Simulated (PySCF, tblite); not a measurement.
# C8H7FO: Lewis adducts, NMR shifts, part 3 of 4

tblite 0.8.0 and PySCF 2.14.0. Atoms count from 0. Earlier steps stand in the parts before.

### 16 Single point (C8H7F2O−): wB97X-D3(BJ)/ma-def2-SVP in dichloromethane

Geometry: PBE0-D3(BJ)/ma-def2-SVP.

Job settings and geometry (Å):

```
{"job": {"kind": "sp", "xc": "wB97X", "basis": "ma-def2-SVP", "d3": "d3bj", "grid": 2, "solvent": "dichloromethane"}, "charge": -1, "multiplicity": 1}
C     -2.559500     0.124905    -0.686773
C     -1.762578     0.371474     0.609105
O     -2.032347     1.428659     1.240198
C     -0.257311     0.088713     0.399701
C      0.255322    -1.155094     0.016680
C      1.624043    -1.343095    -0.182491
C      2.476956    -0.262570     0.003776
F      3.808067    -0.437595    -0.187354
C      2.007464     0.985089     0.386536
C      0.634187     1.145902     0.583686
H     -2.299340     0.908610    -1.417265
H     -3.627805     0.212235    -0.440842
H     -2.371430    -0.861814    -1.138788
H     -0.432849    -1.995819    -0.096174
H      2.037227    -2.313471    -0.468119
H      2.712189     1.807820     0.529869
H      0.197878     2.095421     0.907671
F     -2.165281    -0.935091     1.414567
```

The program printed:

```text
final grid: 161688 points
cycle   1  E = -583.8753947816  dE = -3.862e-03  |g| = 4.219e-02  |ddm| = 3.208e+00
cycle   2  E = -583.8757579776  dE = -3.632e-04  |g| = 3.435e-02  |ddm| = 6.253e-01
cycle   3  E = -583.8760327785  dE = -2.748e-04  |g| = 6.953e-03  |ddm| = 1.140e-01
cycle   4  E = -583.8760565638  dE = -2.379e-05  |g| = 3.942e-03  |ddm| = 9.173e-02
cycle   5  E = -583.8760610391  dE = -4.475e-06  |g| = 9.228e-04  |ddm| = 2.526e-02
cycle   6  E = -583.8760613534  dE = -3.143e-07  |g| = 2.998e-04  |ddm| = 8.529e-03
cycle   7  E = -583.8760613915  dE = -3.813e-08  |g| = 1.084e-04  |ddm| = 4.729e-03
cycle   8  E = -583.8760613971  dE = -5.554e-09  |g| = 4.710e-05  |ddm| = 1.604e-03
converged SCF energy = -583.8760613971
```

Wall time 19 s (1 thread of Arm Neoverse V2, shared host); peak memory 1.4 GiB.

### 17 Lewis adducts: wB97X-D3(BJ)/ma-def2-SVP

This step combines the energies above: geometries from PBE0-D3(BJ)/ma-def2-SVP, zero-point and thermal terms from GFN2-xTB.

Job settings and geometry (Å):

```
{"job": {"kind": "la", "atoms": [1], "partners": ["H-", "F-"], "geom": {"xc": "PBE0", "basis": "ma-def2-SVP", "d3": "d3bj", "grid": 1}, "level": {"xc": "wB97X", "basis": "ma-def2-SVP", "d3": "d3bj", "solvents": ["dichloromethane"]}}, "charge": 0, "multiplicity": 1}
C     -2.656853    -0.627101    -0.136482
C     -1.728868     0.476243     0.305935
O     -2.164126     1.500822     0.788952
C     -0.255593     0.282580     0.138874
C      0.297796    -0.877208    -0.419472
C      1.675792    -1.015067    -0.558019
C      2.493679     0.023576    -0.129658
F      3.814968    -0.102928    -0.258538
C      1.978431     1.189233     0.430193
C      0.601369     1.309656     0.560045
H     -2.526803    -0.845682    -1.207501
H     -3.691955    -0.317489     0.048559
H     -2.450191    -1.556419     0.416675
H     -0.346349    -1.691791    -0.755013
H      2.123228    -1.910967    -0.991044
H      2.658308     1.979208     0.753634
H      0.154748     2.207049     0.993606
```

Output (the driver's rows laid out field by field):

```text
Lewis adducts, wB97X-D3(BJ)/ma-def2-SVP // PBE0-D3(BJ)/ma-def2-SVP

row 1
  formula                 C8H8FO
  charge                  -1
  multiplicity            1
  smiles                  C[C@@H]([O-])c1ccc(F)cc1
  kept                    yes
  pieces                  1
  point_group             C1
  partner                 H-
  start_atom              1
  bound_to                1 C 1.144
  nearest                 1 C 1.144
  parent_bonds_kept       yes
  electronic              190.19
  enthalpy                176.55
  free_energy             145.71
  solution                dichloromethane 87.15
  partner_charge          0.012

row 2
  formula                 C8H7F2O
  charge                  -1
  multiplicity            1
  smiles                  CC(=O)c1ccc(F)cc1.[F-]
  kept                    no
  pieces                  2
  point_group             C1
  partner                 F-
  start_atom              1
  nearest                 1 C 1.587
  parent_bonds_kept       yes
  electronic              109.08
  enthalpy                109.55
  free_energy             73.78
  solution                dichloromethane -24.7
  partner_charge          -0.544
```

Run time: 9.9 min. Hardware: 1 thread of Arm Neoverse V2, shared host.

Some single points behind these values are not shown above.

Energy given off on binding (kJ/mol, gas phase, 298 K for the thermal columns):

```
partner  nearest atom  electronic  enthalpy  free energy
     H-    C1, 1.14 Å       190.2     176.6        145.7
     F-    C1, 1.59 Å       109.1     109.5         73.8
```

Enthalpies in a continuum (kJ/mol, same sign): dichloromethane: H- 87.2, F- -24.7.

### 18 NMR shifts: GIAO PBE0/pcSseg-1

The job, as its differences from that of step 17:

```diff
@@ -1,2 +1,2 @@
-{"job": {"kind": "la", "atoms": [1], "partners": ["H-", "F-"], "geom": {"xc": "PBE0", "basis": "ma-def2-SVP", "d3": "d3bj", "grid": 1}, "level": {"xc": "wB97X", "basis": "ma-def2-SVP", "d3": "d3bj", "solvents": ["dichloromethane"]}}, "charge": 0, "multiplicity": 1}
+{"job": {"kind": "nmr", "xc": "PBE0", "basis": "pcSseg-1", "pop": false}, "charge": 0, "multiplicity": 1}
 C     -2.656853    -0.627101    -0.136482
```

With the program's defaults for keys left out, this is: GIAO PBE0/pcSseg-1 NMR shielding, non-relativistic, gas phase.

The program printed:

```text
coarse grid: 15200 points
cycle   1  E = -483.3056376708  dE =  1.750e+00  |g| = 8.880e-01  |ddm| = 4.085e+00
cycle   2  E = -482.8683710901  dE =  4.373e-01  |g| = 1.731e+00  |ddm| = 3.759e+00
cycle   3  E = -483.4529402186  dE = -5.846e-01  |g| = 2.236e-01  |ddm| = 3.042e+00
cycle   4  E = -483.4624497922  dE = -9.510e-03  |g| = 8.178e-02  |ddm| = 2.786e-01
cycle   5  E = -483.4635396902  dE = -1.090e-03  |g| = 3.483e-02  |ddm| = 9.825e-02
cycle   6  E = -483.4638545209  dE = -3.148e-04  |g| = 6.995e-03  |ddm| = 3.738e-02
cycle   7  E = -483.4638646315  dE = -1.011e-05  |g| = 2.822e-03  |ddm| = 8.464e-03
cycle   8  E = -483.4638664329  dE = -1.801e-06  |g| = 7.031e-04  |ddm| = 3.893e-03
final grid: 150080 points
cycle   9  E = -483.5401510832  dE = -3.443e-05  |g| = 1.289e-02  |ddm| = 5.716e-02
cycle  10  E = -483.5400692217  dE =  8.186e-05  |g| = 2.453e-02  |ddm| = 3.797e-02
cycle  11  E = -483.5401839763  dE = -1.148e-04  |g| = 2.685e-03  |ddm| = 2.803e-02
cycle  12  E = -483.5401854762  dE = -1.500e-06  |g| = 4.802e-04  |ddm| = 2.929e-03
cycle  13  E = -483.5401855117  dE = -3.548e-08  |g| = 1.956e-04  |ddm| = 5.988e-04
cycle  14  E = -483.5401855195  dE = -7.789e-09  |g| = 4.905e-05  |ddm| = 2.216e-04
cycle  15  E = -483.5401855200  dE = -5.391e-10  |g| = 2.120e-05  |ddm| = 7.035e-05
converged SCF energy = -483.5401855200

GIAO shielding tensors (ppm)
atom      isotropic    diamagn.    paramagn.     s11        s22        s33       span
  0 C      157.081     253.405     -96.325    141.681    143.708    185.853     44.172
  1 C      -12.399     244.342    -256.741   -103.293    -31.790     97.885    201.179
  2 O     -316.381     400.523    -716.904   -901.765   -395.723    348.345   1250.110
  3 C       49.046     264.086    -215.039    -38.424     23.045    162.518    200.942
  4 C       47.537     254.043    -206.506    -50.829     23.237    170.204    221.033
  5 C       64.777     256.168    -191.391    -21.305     49.943    165.693    186.998
  6 C       10.600     255.782    -245.181    -81.478     28.069     85.210    166.688
  7 F      277.314     477.270    -199.956    192.876    271.544    367.520    174.644
  8 C       63.308     257.495    -194.186    -22.430     47.110    165.245    187.675
  9 C       46.448     250.966    -204.518    -58.139     15.766    181.717    239.856
 10 H       28.599      30.132      -1.533     24.639     29.084     32.073      7.434
 11 H       29.001      27.299       1.702     25.187     27.724     34.093      8.906
 12 H       28.628      30.074      -1.446     24.753     28.990     32.140      7.387
 13 H       23.423      33.966     -10.544     19.539     22.483     28.246      8.707
 14 H       24.105      29.526      -5.421     20.478     24.672     27.165      6.687
 15 H       23.993      28.982      -4.989     20.260     24.706     27.012      6.752
 16 H       22.742      32.731      -9.989     18.198     23.283     26.744      8.546
```

Wall time 24 s (1 thread of Arm Neoverse V2, shared host); peak memory 1.1 GiB.

No reference compound was run at this level, so shieldings alone are listed. Atoms listed in one row are averaged.

```
        atoms                                  environment  σ (ppm)
           C1                       ketone carbonyl carbon    -12.4
           C6             aromatic carbon bearing fluorine     10.6
       C4, C9                                  aromatic CH     47.0
           C3                  substituted aromatic carbon     49.0
       C5, C8                                  aromatic CH     64.0
           C0                methyl carbon α to a carbonyl    157.1
     H13, H16                   hydrogen on an aromatic CH    23.08
     H14, H15                   hydrogen on an aromatic CH    24.05
H10, H11, H12  hydrogen on a methyl carbon α to a carbonyl    28.74
           O2                                ketone oxygen   -316.4
           F7                                aryl fluorine    277.3
```

Ring of atoms C3, C4, C5, C6, C8, C9: NICS(0) -9.7, NICS(1) -11.2, NICS(1)zz -26.4 ppm (means of both faces).

### 19 NMR shifts (C₈H₈FO−): GIAO PBE0/pcSseg-1

Job settings and geometry (Å):

```
{"job": {"kind": "nmr", "xc": "PBE0", "basis": "pcSseg-1", "pop": false}, "charge": -1, "multiplicity": 1}
C     -2.564368    -0.606298     0.146940
C     -1.790162     0.661295    -0.317511
O     -2.162768     1.760285     0.315347
C     -0.276124     0.358263    -0.197859
C      0.383650    -0.663654    -0.889533
C      1.755835    -0.880950    -0.739217
C      2.465955    -0.050533     0.119164
F      3.801708    -0.247721     0.269391
C      1.851007     0.978946     0.817235
C      0.478604     1.174766     0.647894
H     -2.294862    -1.528154    -0.403554
H     -3.641362    -0.417194     0.011193
H     -2.381586    -0.766247     1.223565
H     -0.185108    -1.304266    -1.572753
H      2.277889    -1.676617    -1.277077
H      2.449742     1.615024     1.475065
H     -0.089788     1.971011     1.143353
H     -1.951656     0.688065    -1.449531
```

Level: GIAO PBE0/pcSseg-1 NMR shielding, non-relativistic, gas phase.

The program printed:

```text
coarse grid: 15824 points
cycle   1  E = -483.8129896701  dE =  1.585e+00  |g| = 1.059e+00  |ddm| = 4.094e+00
cycle   2  E = -478.4870613955  dE =  5.326e+00  |g| = 3.254e+00  |ddm| = 5.609e+00
cycle   3  E = -483.8926355804  dE = -5.406e+00  |g| = 7.774e-01  |ddm| = 5.466e+00
cycle   4  E = -484.0316472115  dE = -1.390e-01  |g| = 3.167e-01  |ddm| = 8.959e-01
cycle   5  E = -484.0558780978  dE = -2.423e-02  |g| = 1.060e-01  |ddm| = 8.124e-01
cycle   6  E = -484.0579722038  dE = -2.094e-03  |g| = 5.439e-02  |ddm| = 1.981e-01
cycle   7  E = -484.0586725169  dE = -7.003e-04  |g| = 1.651e-02  |ddm| = 7.015e-02
cycle   8  E = -484.0587413293  dE = -6.881e-05  |g| = 5.696e-03  |ddm| = 2.351e-02
cycle   9  E = -484.0587484286  dE = -7.099e-06  |g| = 1.213e-03  |ddm| = 8.475e-03
final grid: 155456 points
cycle  10  E = -484.1361044572  dE = -3.403e-05  |g| = 1.157e-02  |ddm| = 5.292e-02
cycle  11  E = -484.1360593414  dE =  4.512e-05  |g| = 1.940e-02  |ddm| = 4.378e-02
cycle  12  E = -484.1361311072  dE = -7.177e-05  |g| = 2.171e-03  |ddm| = 3.340e-02
cycle  13  E = -484.1361321220  dE = -1.015e-06  |g| = 3.706e-04  |ddm| = 4.022e-03
cycle  14  E = -484.1361321390  dE = -1.702e-08  |g| = 1.878e-04  |ddm| = 5.226e-04
cycle  15  E = -484.1361321457  dE = -6.709e-09  |g| = 4.094e-05  |ddm| = 2.497e-04
cycle  16  E = -484.1361321460  dE = -3.577e-10  |g| = 2.081e-05  |ddm| = 7.236e-05
converged SCF energy = -484.1361321460

GIAO shielding tensors (ppm)
atom      isotropic    diamagn.    paramagn.     s11        s22        s33       span
  0 C      149.327     249.639    -100.312    127.416    140.823    179.744     52.328
  1 C      104.039     229.969    -125.929     72.507     89.056    150.555     78.049
  2 O      195.010     399.753    -204.744     50.105    234.914    300.010    249.905
  3 C       10.954     259.783    -248.829    -77.625    -55.603    166.091    243.716
  4 C       53.919     253.359    -199.440    -41.321     38.375    164.703    206.024
  5 C       74.306     256.080    -181.774     -5.483     67.784    160.619    166.102
  6 C       18.809     256.486    -237.678    -60.005     37.703     78.728    138.733
  7 F      311.838     479.252    -167.414    248.760    335.358    351.397    102.637
  8 C       69.386     257.064    -187.678    -13.747     62.476    159.429    173.176
  9 C       46.115     249.310    -203.195    -58.991     13.266    184.069    243.061
 10 H       29.910      31.672      -1.762     24.767     30.069     34.895     10.128
 11 H       30.186      29.875       0.311     26.973     28.411     35.174      8.201
 12 H       31.148      31.048       0.101     28.722     30.516     34.207      5.484
 13 H       24.261      33.335      -9.073     20.430     23.151     29.202      8.772
 14 H       24.975      30.433      -5.458     21.260     26.057     27.609      6.350
 15 H       24.541      30.174      -5.632     21.109     25.213     27.302      6.194
 16 H       22.201      32.823     -10.622     17.431     20.102     29.069     11.638
 17 H       25.024      27.555      -2.531     20.383     24.671     30.018      9.635
```

Wall time 27 s (1 thread of Arm Neoverse V2, shared host); peak memory 1.3 GiB.

No reference compound was run at this level, so shieldings alone are listed. Atoms listed in one row are averaged.

```
        atoms                            environment  σ (ppm)
           C3                   carbon bonded to 3 C     11.0
           C6                carbon bonded to 2 C, F     18.8
       C4, C9                carbon bonded to 2 C, H     50.0
       C5, C8                carbon bonded to 2 C, H     71.8
           C1             carbon bonded to 2 C, O, H    104.0
           C0                carbon bonded to C, 3 H    149.3
     H13, H16     hydrogen on a carbon bonded to 2 C    23.23
     H14, H15     hydrogen on a carbon bonded to 2 C    24.76
          H17  hydrogen on a carbon bonded to 2 C, O    25.02
H10, H11, H12       hydrogen on a carbon bonded to C    30.41
           O2                     oxygen bonded to C    195.0
           F7                   fluorine bonded to C    311.8
```

Ring of atoms C3, C4, C5, C6, C8, C9: NICS(0) -10.2, NICS(1) -11.6, NICS(1)zz -27.5 ppm (means of both faces).

### 20 Spectra of the species

Job settings and geometry (Å):

```
{"job": {"kind": "la", "atoms": [1], "partners": ["H-", "F-"], "geom": {"xc": "PBE0", "basis": "ma-def2-SVP", "d3": "d3bj", "grid": 1}, "level": {"xc": "wB97X", "basis": "ma-def2-SVP", "d3": "d3bj", "solvents": ["dichloromethane"]}, "spectra": true}, "charge": 0, "multiplicity": 1}
C     -2.656853    -0.627101    -0.136482
C     -1.728868     0.476243     0.305935
O     -2.164126     1.500822     0.788952
C     -0.255593     0.282580     0.138874
C      0.297796    -0.877208    -0.419472
C      1.675792    -1.015067    -0.558019
C      2.493679     0.023576    -0.129658
F      3.814968    -0.102928    -0.258538
C      1.978431     1.189233     0.430193
C      0.601369     1.309656     0.560045
H     -2.526803    -0.845682    -1.207501
H     -3.691955    -0.317489     0.048559
H     -2.450191    -1.556419     0.416675
H     -0.346349    -1.691791    -0.755013
H      2.123228    -1.910967    -0.991044
H      2.658308     1.979208     0.753634
H      0.154748     2.207049     0.993606
```

The program printed:

```text
nmr CC(=O)c1ccc(F)cc1 +0: GIAO PBE0/pcSseg-1 NMR shielding, non-relativistic, gas phase
nmr C[C@@H]([O-])c1ccc(F)cc1 -1: GIAO PBE0/pcSseg-1 NMR shielding, non-relativistic, gas phase
```

Wall time 52 s (1 thread of Arm Neoverse V2, shared host); peak memory 1.3 GiB.

This step only lists the spectra that were run on the species above.

### 21 Single point (C₈H₇FO): wB97X-D3(BJ)/6-311+G**

Geometry: PBE0-D3(BJ)/ma-def2-SVP.

The job, as its differences from that of step 20:

```diff
@@ -1,2 +1,2 @@
-{"job": {"kind": "la", "atoms": [1], "partners": ["H-", "F-"], "geom": {"xc": "PBE0", "basis": "ma-def2-SVP", "d3": "d3bj", "grid": 1}, "level": {"xc": "wB97X", "basis": "ma-def2-SVP", "d3": "d3bj", "solvents": ["dichloromethane"]}, "spectra": true}, "charge": 0, "multiplicity": 1}
+{"job": {"kind": "sp", "xc": "wB97X", "basis": "6-311+G**", "d3": "d3bj", "grid": 2, "scf": {"guess": "1e", "max_cycle": 100, "fallback": true}}, "charge": 0, "multiplicity": 1}
 C     -2.656853    -0.627101    -0.136482
```

The program printed:

```text
final grid: 150080 points
cycle   1  E = -247.1212581502  dE =  1.331e+02  |g| = 1.856e+01  |ddm| = 1.614e+05
cycle   2  E = -238.2456546204  dE =  8.876e+00  |g| = 2.236e+01  |ddm| = 1.613e+05
cycle   3  E = -350.2182240141  dE = -1.120e+02  |g| = 1.864e+01  |ddm| = 9.198e+02
cycle   4  E = -375.1181966105  dE = -2.490e+01  |g| = 1.364e+01  |ddm| = 1.209e+03
cycle   5  E = -419.1156493039  dE = -4.400e+01  |g| = 1.207e+01  |ddm| = 9.651e+02
cycle   6  E = -468.2899662880  dE = -4.917e+01  |g| = 5.672e+00  |ddm| = 4.472e+02
cycle   7  E = -470.7404518724  dE = -2.450e+00  |g| = 6.875e+00  |ddm| = 7.570e+01
cycle   8  E = -484.2678818921  dE = -1.353e+01  |g| = 9.662e-01  |ddm| = 7.738e+01
cycle   9  E = -484.2998928310  dE = -3.201e-02  |g| = 8.713e-01  |ddm| = 6.938e+00
cycle  10  E = -484.4241518959  dE = -1.243e-01  |g| = 1.367e-01  |ddm| = 1.902e+00
cycle  11  E = -484.4291509921  dE = -4.999e-03  |g| = 6.752e-02  |ddm| = 7.198e-01
cycle  12  E = -484.4302538794  dE = -1.103e-03  |g| = 2.333e-02  |ddm| = 5.576e-01
cycle  13  E = -484.4303948376  dE = -1.410e-04  |g| = 9.253e-03  |ddm| = 1.106e-01
cycle  14  E = -484.4304235169  dE = -2.868e-05  |g| = 2.550e-03  |ddm| = 7.486e-02
cycle  15  E = -484.4304290376  dE = -5.521e-06  |g| = 1.572e-03  |ddm| = 3.523e-02
cycle  16  E = -484.4304305352  dE = -1.498e-06  |g| = 5.797e-04  |ddm| = 1.563e-02
cycle  17  E = -484.4304307615  dE = -2.262e-07  |g| = 2.034e-04  |ddm| = 6.499e-03
cycle  18  E = -484.4304307816  dE = -2.009e-08  |g| = 6.270e-05  |ddm| = 1.793e-03
cycle  19  E = -484.4304307839  dE = -2.297e-09  |g| = 2.543e-05  |ddm| = 6.323e-04
converged SCF energy = -484.4304307839
```

Wall time 36 s (1 thread of Arm Neoverse V2, shared host); peak memory 1.5 GiB.

### 22 Single point (C₈H₈FO−): wB97X-D3(BJ)/6-311+G**

Geometry: PBE0-D3(BJ)/ma-def2-SVP.

Job settings and geometry (Å):

```
{"job": {"kind": "sp", "xc": "wB97X", "basis": "6-311+G**", "d3": "d3bj", "grid": 2, "scf": {"guess": "1e", "max_cycle": 100, "fallback": true}}, "charge": -1, "multiplicity": 1}
C     -2.564368    -0.606298     0.146940
C     -1.790162     0.661295    -0.317511
O     -2.162768     1.760285     0.315347
C     -0.276124     0.358263    -0.197859
C      0.383650    -0.663654    -0.889533
C      1.755835    -0.880950    -0.739217
C      2.465955    -0.050533     0.119164
F      3.801708    -0.247721     0.269391
C      1.851007     0.978946     0.817235
C      0.478604     1.174766     0.647894
H     -2.294862    -1.528154    -0.403554
H     -3.641362    -0.417194     0.011193
H     -2.381586    -0.766247     1.223565
H     -0.185108    -1.304266    -1.572753
H      2.277889    -1.676617    -1.277077
H      2.449742     1.615024     1.475065
H     -0.089788     1.971011     1.143353
H     -1.951656     0.688065    -1.449531
```

The program printed:

```text
final grid: 155456 points
cycle   1  E = -231.4161249860  dE =  1.445e+02  |g| = 2.010e+01  |ddm| = 5.807e+04
cycle   2  E = -217.9717833107  dE =  1.344e+01  |g| = 2.393e+01  |ddm| = 5.798e+04
cycle   3  E = -345.9174466701  dE = -1.279e+02  |g| = 1.986e+01  |ddm| = 4.010e+02
cycle   4  E = -360.1852206225  dE = -1.427e+01  |g| = 1.500e+01  |ddm| = 2.790e+03
cycle   5  E = -399.6653030557  dE = -3.948e+01  |g| = 1.334e+01  |ddm| = 2.823e+03
cycle   6  E = -457.9324354709  dE = -5.827e+01  |g| = 7.953e+00  |ddm| = 3.662e+02
cycle   7  E = -478.4827295179  dE = -2.055e+01  |g| = 4.947e+00  |ddm| = 1.200e+02
cycle   8  E = -484.3242402166  dE = -5.842e+00  |g| = 1.967e+00  |ddm| = 1.057e+02
cycle   9  E = -484.9335122622  dE = -6.093e-01  |g| = 7.594e-01  |ddm| = 1.856e+01
cycle  10  E = -485.0343330755  dE = -1.008e-01  |g| = 1.920e-01  |ddm| = 1.115e+01
cycle  11  E = -485.0422638172  dE = -7.931e-03  |g| = 5.555e-02  |ddm| = 3.011e+00
cycle  12  E = -485.0431081695  dE = -8.444e-04  |g| = 2.069e-02  |ddm| = 7.882e-01
cycle  13  E = -485.0432429235  dE = -1.348e-04  |g| = 7.875e-03  |ddm| = 4.607e-01
cycle  14  E = -485.0432724985  dE = -2.958e-05  |g| = 2.924e-03  |ddm| = 2.884e-01
cycle  15  E = -485.0432778548  dE = -5.356e-06  |g| = 1.147e-03  |ddm| = 1.358e-01
cycle  16  E = -485.0432788307  dE = -9.759e-07  |g| = 4.925e-04  |ddm| = 5.899e-02
cycle  17  E = -485.0432790622  dE = -2.315e-07  |g| = 1.833e-04  |ddm| = 3.044e-02
cycle  18  E = -485.0432790914  dE = -2.919e-08  |g| = 9.753e-05  |ddm| = 8.817e-03
cycle  19  E = -485.0432790986  dE = -7.226e-09  |g| = 3.101e-05  |ddm| = 5.174e-03
converged SCF energy = -485.0432790986
```

Wall time 40 s (1 thread of Arm Neoverse V2, shared host); peak memory 1.6 GiB.

### 23 Single point (H−): wB97X-D3(BJ)/aug-cc-pVQZ

Geometry: atom.

Job settings and geometry (Å):

```
{"job": {"kind": "sp", "xc": "wB97X", "basis": "aug-cc-pVQZ", "d3": "d3bj", "grid": 2, "scf": {"guess": "1e", "max_cycle": 100, "fallback": true}}, "charge": -1, "multiplicity": 1}
H      0.000000     0.000000     0.000000
```

The program printed:

```text
final grid: 5376 points
cycle   1  E = -0.5375351064  dE = -1.170e-01  |g| = 8.786e-02  |ddm| = 1.461e+00
cycle   2  E = -0.5397769536  dE = -2.242e-03  |g| = 9.777e-03  |ddm| = 2.720e-01
cycle   3  E = -0.5398529774  dE = -7.602e-05  |g| = 3.466e-03  |ddm| = 3.510e-02
cycle   4  E = -0.5398578545  dE = -4.877e-06  |g| = 2.869e-04  |ddm| = 1.125e-02
cycle   5  E = -0.5398580178  dE = -1.633e-07  |g| = 5.904e-05  |ddm| = 3.753e-03
cycle   6  E = -0.5398580219  dE = -4.141e-09  |g| = 2.866e-06  |ddm| = 7.177e-04
converged SCF energy = -0.5398580219
```

Wall time 0.05 s (1 thread of Arm Neoverse V2, shared host).

(Continued in part 4 of 4.)
